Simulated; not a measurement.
# AlB2Sb3: what a guessed cell relaxes into

Where does this trial cell of AlB2Sb3 go when cell and atoms are let free?

Method: DFT PBE, scalar-relativistic, plane waves, PAW.

### 1 The structure to begin with

Symmetry: I-4m2, No. 119, tetragonal system. The conventional cell has a = 3.853 Å, b = 3.853 Å, c = 16.347 Å, α = 90.00°, β = 90.00°, γ = 90.00°. Al (site symmetry -4m2) has 4 Sb at 2.36 Å as nearest neighbours. Around B (site symmetry 2mm) lie 4 Sb at 2.36 Å. Sb (site symmetry 2mm) is surrounded by 2 Al at 2.36 Å and 2 B at 2.36 Å. Around Sb (site symmetry -4m2) lie 4 B at 2.36 Å.

As a file:

```cif
data_structure
_symmetry_space_group_name_H-M 'P 1'
_symmetry_Int_Tables_number 1
_cell_length_a 8.6156
_cell_length_b 8.6156
_cell_length_c 8.6156
_cell_angle_alpha 154.158
_cell_angle_beta 154.158
_cell_angle_gamma 36.870
_cell_volume 121.34
loop_
_atom_site_label
_atom_site_type_symbol
_atom_site_fract_x
_atom_site_fract_y
_atom_site_fract_z
_atom_site_occupancy
Al1 Al 0.75000 0.25000 0.50000 1
B1 B 0.41667 0.91667 0.50000 1
B2 B 0.08333 0.58333 0.50000 1
Sb1 Sb 0.83333 0.83333 0.00000 1
Sb2 Sb 0.50000 0.50000 0.00000 1
Sb3 Sb 0.16667 0.16667 0.00000 1
```

The start is an ordering of an alloy on its end members' structure types: elements ordered on the sites of the AlSb type, B/Al on Al (I-4m2, No. 119).

### 2 The guess as it stands, on a coarse mesh

input.yaml reads:

```yaml
crystal:
  lattice:
    - [-1.92651356, 1.92651356, 8.17350481]
    - [1.92651356, -1.92651356, 8.17350481]
    - [1.92651356, 1.92651356, -8.17350481]
  atoms:
    - { symbol: Al, position: [0.75, 0.25, 0.5] }
    - { symbol: B, position: [0.41666667, 0.91666667, 0.5] }
    - { symbol: B, position: [0.08333333, 0.58333333, 0.5] }
    - { symbol: Sb, position: [0.83333333, 0.83333333, 0.0] }
    - { symbol: Sb, position: [0.5, 0.5, 0.0] }
    - { symbol: Sb, position: [0.16666667, 0.16666667, 0.0] }
basis:
  ecutwfc: 420
kpoints:
  mp_grid: { grid: [6, 6, 6] }
hamiltonian:
  xc: pbe
scf:
  occupations: { method: gaussian, width: 0.1 }
  lower_state_search: "off"
output:
  forces: true
  stress: true
  eigenvalues: true
```

On the command line:

```sh
$ dft run input.yaml --threads 1 --pin off --max-ram 2560MiB --backend cpu --events-out ev --progress --plain --runs-dir out
```

The log of the run (excerpt; [...] marks lines left out):

```text
Warning: RAYON_NUM_THREADS=1 ignored (pool sized by the plan → 1); use --threads N
[...]
Pseudopotentials: kind: paw
Pseudopotential: Al, paw, valence charge 3, recommended cutoff 420 eV (normal), Al.paw
Pseudopotential: B, paw, valence charge 3, recommended cutoff 420 eV (normal), B.paw
Pseudopotential: Sb, paw, valence charge 15, recommended cutoff 420 eV (normal), Sb.paw
Functional definition: PBE
[...]
Crystal: 6 atoms, lattice volume = 121.342 Å³
Basis set: ecut = 420 eV, 2343 PW (Γ), FFT grids on a1+a3, a2+a3, a3, exchange–correlation on 54×54×120 points (8 copies of the dense FFT grid, shifted against one another)
Bands: 33, of which v1, the nominal top of the filled ones, is band 27 counted from 1 (26 counted from 0)
[...]
SCF converged after 7 iterations
Free energy (F): -20299.236996 eV
[...]
E sigma→0 (E₀):  -20299.236996 eV
Entropy (-TS):   -0.000001 eV (-0.000 meV/atom)
Fermi energy:    9.995818 eV
[...]
--- Forces (eV/Å), atoms counted from 1 ---
  atom   1  Al     0.00000000     0.00000000    -0.00000000
  atom   2  B      0.00000000    -0.00000000     0.31603024
  atom   3  B      0.00000000    -0.00000000    -0.31603024
  atom   4  Sb    -0.00000000     0.00000000     4.33444271
  atom   5  Sb    -0.00000000     0.00000000     0.00000000
  atom   6  Sb    -0.00000000     0.00000000    -4.33444271
[...]
--- Stress (GPa, compression-positive) ---
       11.267574       0.000000       0.000000
        0.000000      11.267574      -0.000000
        0.000000       0.000000      10.144480
  P = ⅓ Tr σ = 10.8932 GPa (108.932 kbar)
--- Band table (eV; the first three rows and the last of 30) ---
[...]
```

It took 18 s on 1 thread of Intel Xeon at 2.50GHz (Skylake/Cascade Lake), shared host; peak memory 0.4 GiB.

The probe gives pressure 10.9 GPa, largest force 4.33 eV/Å, gap on this mesh 0.52 eV. A cheap, loose relaxation comes first.

(Continued in part 2 of 3.)
